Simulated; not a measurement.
# KPdO3 (Pm-3m): frozen displacement of one atom, by script

Aim: a frozen displacement of one atom, for KPdO3 (Pm-3m), run from a script.

Computed with an electronic-structure code through its Python package. Level of theory: DFT r2SCAN, plane waves, PAW.

## 1. The structure

Symmetry: Pm-3m, No. 221, cubic system. Conventional cell: a = 4.070 Å, b = 4.070 Å, c = 4.070 Å, α = 90.00°, β = 90.00°, γ = 90.00°. K (site symmetry m-3m) has 12 O at 2.88 Å as nearest neighbours. Pd (site symmetry m-3m) has 6 O at 2.04 Å as nearest neighbours. Around O (site symmetry 4/mmm) lie 2 Pd at 2.04 Å and 4 K at 2.88 Å.

No structure file is read: the coordinates are typed or built in the script.

## 2. The script

Contents of push.py:

```python
# -*- coding: utf-8 -*-
"""Energy and force of KPdO3 as one atom is pushed off its site."""

import warnings

import dft as az
import numpy as np

warnings.simplefilter("ignore", az.DeckWarning)

cell = (
    az.Lattice.of((4.070076, 0.0, 0.0), (0.0, 4.070076, 0.0), (0.0, 0.0, 4.070076))
    .atom("K", (0.0, 0.0, 0.0))
    .atom("Pd", (0.5, 0.5, 0.5))
    .atom("O", (0.5, 0.5, 0.0))
    .atom("O", (0.5, 0.0, 0.5))
    .atom("O", (0.0, 0.5, 0.5))
)

inverse = np.linalg.inv(np.array(cell.lattice.vectors))
home = np.array(cell.sites[2].position)
values = np.linspace(-0.1, 0.1, 5)
energies, pulls = [], []
for shift in values:
    moved = cell.move(2, to=home + shift * inverse[0])
    base = (
        moved.calculation()
        .functional(az.Functional.R2SCAN)
        .basis(500)
        .accuracy("medium")
        .kpoints(mesh=(5, 5, 5), center="gamma")
        .occupations(az.OccupationsMethod.FERMI_DIRAC)
        .mixing("anderson", preconditioner="none")
        .scf(tolerance=1e-09)
        .forces()
    )
    summary = base.run(threads=1, pin="off").report
    energies.append(summary["free_energy_ev"])
    pulls.append(summary["forces_ev_ang"][2][0])

# the force is minus the slope of the free energy
print("shift (A)   dE (eV)   force along x (eV/A)")
for shift, e, f in zip(values, energies, pulls):
    print(f"{shift:8.3f} {e - energies[2]:10.5f} {f:12.4f}")
print(f"stiffness from energies {2 * np.polyfit(values, energies, 2)[0]:.3f}, from forces {-np.polyfit(values, pulls, 1)[0]:.3f} eV/A^2")
```

## 3. What the engine is handed

The engine receives this input (first run):

```yaml
crystal:
  lattice:
    - [4.070076, 0.0, 0.0]
    - [0.0, 4.070076, 0.0]
    - [0.0, 0.0, 4.070076]
  atoms:
    - { symbol: K, position: [0.0, 0.0, 0.0] }
    - { symbol: Pd, position: [0.5, 0.5, 0.5] }
    - { symbol: O, position: [0.4754304342228499, 0.5, 0.0] }
    - { symbol: O, position: [0.5, 0.0, 0.5] }
    - { symbol: O, position: [0.0, 0.5, 0.5] }
accuracy: medium
basis:
  ecutwfc: 500.0
kpoints:
  mp_grid:
    grid: [5, 5, 5]
    shift: [0.0, 0.0, 0.0]
hamiltonian:
  xc: r2scan
scf:
  convergence:
    dr2_threshold: 1.0e-09
  mixing:
    algorithm: anderson
    preconditioner: none
  occupations:
    method: fermi_dirac
output:
  forces: true
```

## 4. Running it

Launch:

```sh
$ python push.py
```

What it wrote:

```text
shift (A)   dE (eV)   force along x (eV/A)
  -0.100    0.00653       0.1226
  -0.050    0.00171       0.0673
   0.000    0.00000       0.0000
   0.050    0.00171      -0.0673
   0.100    0.00653      -0.1226
stiffness from energies 1.297, from forces 1.250 eV/A^2
```

It took 63 s on 1 thread of Arm Neoverse V1, shared host; peak memory 0.51 GiB.

## 5. Inputs of later runs

The engine's inputs for some of the other runs:

Run 2, against run 1:

```diff
@@ -9 +9 @@
-    - { symbol: O, position: [0.4754304342228499, 0.5, 0.0] }
+    - { symbol: O, position: [0.48771521711142496, 0.5, 0.0] }
```

Run 3, against run 1:

```diff
@@ -9 +9 @@
-    - { symbol: O, position: [0.4754304342228499, 0.5, 0.0] }
+    - { symbol: O, position: [0.5, 0.5, 0.0] }
```

Run 5, against run 1:

```diff
@@ -9 +9 @@
-    - { symbol: O, position: [0.4754304342228499, 0.5, 0.0] }
+    - { symbol: O, position: [0.5245695657771501, 0.5, 0.0] }
```

## 6. What each run gave

From the records of these 5 runs:

```csv
run,shift of atom 3 from run 1 (Å),energy from run 3 (meV/atom),SCF cycles,CPU time (s)
1,0.000,1.31,12,14
2,0.050,0.34,12,15
3,0.100,0.00,9,3.1
4,0.150,0.34,12,15
5,0.200,1.31,12,15
```

Energies are free energies F = E - TS of the smeared occupations. 

## 7. Outcome

| quantity | value |
| --- | --- |
| runs compared | 5 |
| range of energy | 1.31 meV/atom |
| lowest point, shift of atom 3 from run 1 (Å) | 0.100 |

The curvature of the energy gives 1.297 eV/Å² and the slope of the force 1.250 eV/Å², a positive curvature. The cell holds an odd number of electrons and is run without spin, so a magnetic state may lie lower. The mesh is modest for a metal, so energies can be off by several to tens of meV an atom and pressures by half a GPa or more; differences at equal mesh fare better. In a metal a curvature from energy changes of a few meV or less hangs on mesh and smearing, in size and even in sign. The structure comes from a database of computed cells and needn't be a stable or known phase. All periodic images of the atom move with it, so the curvature is one diagonal element of the zone-centre force constants and no normal mode; a positive value doesn't exclude soft modes in which several atoms move.
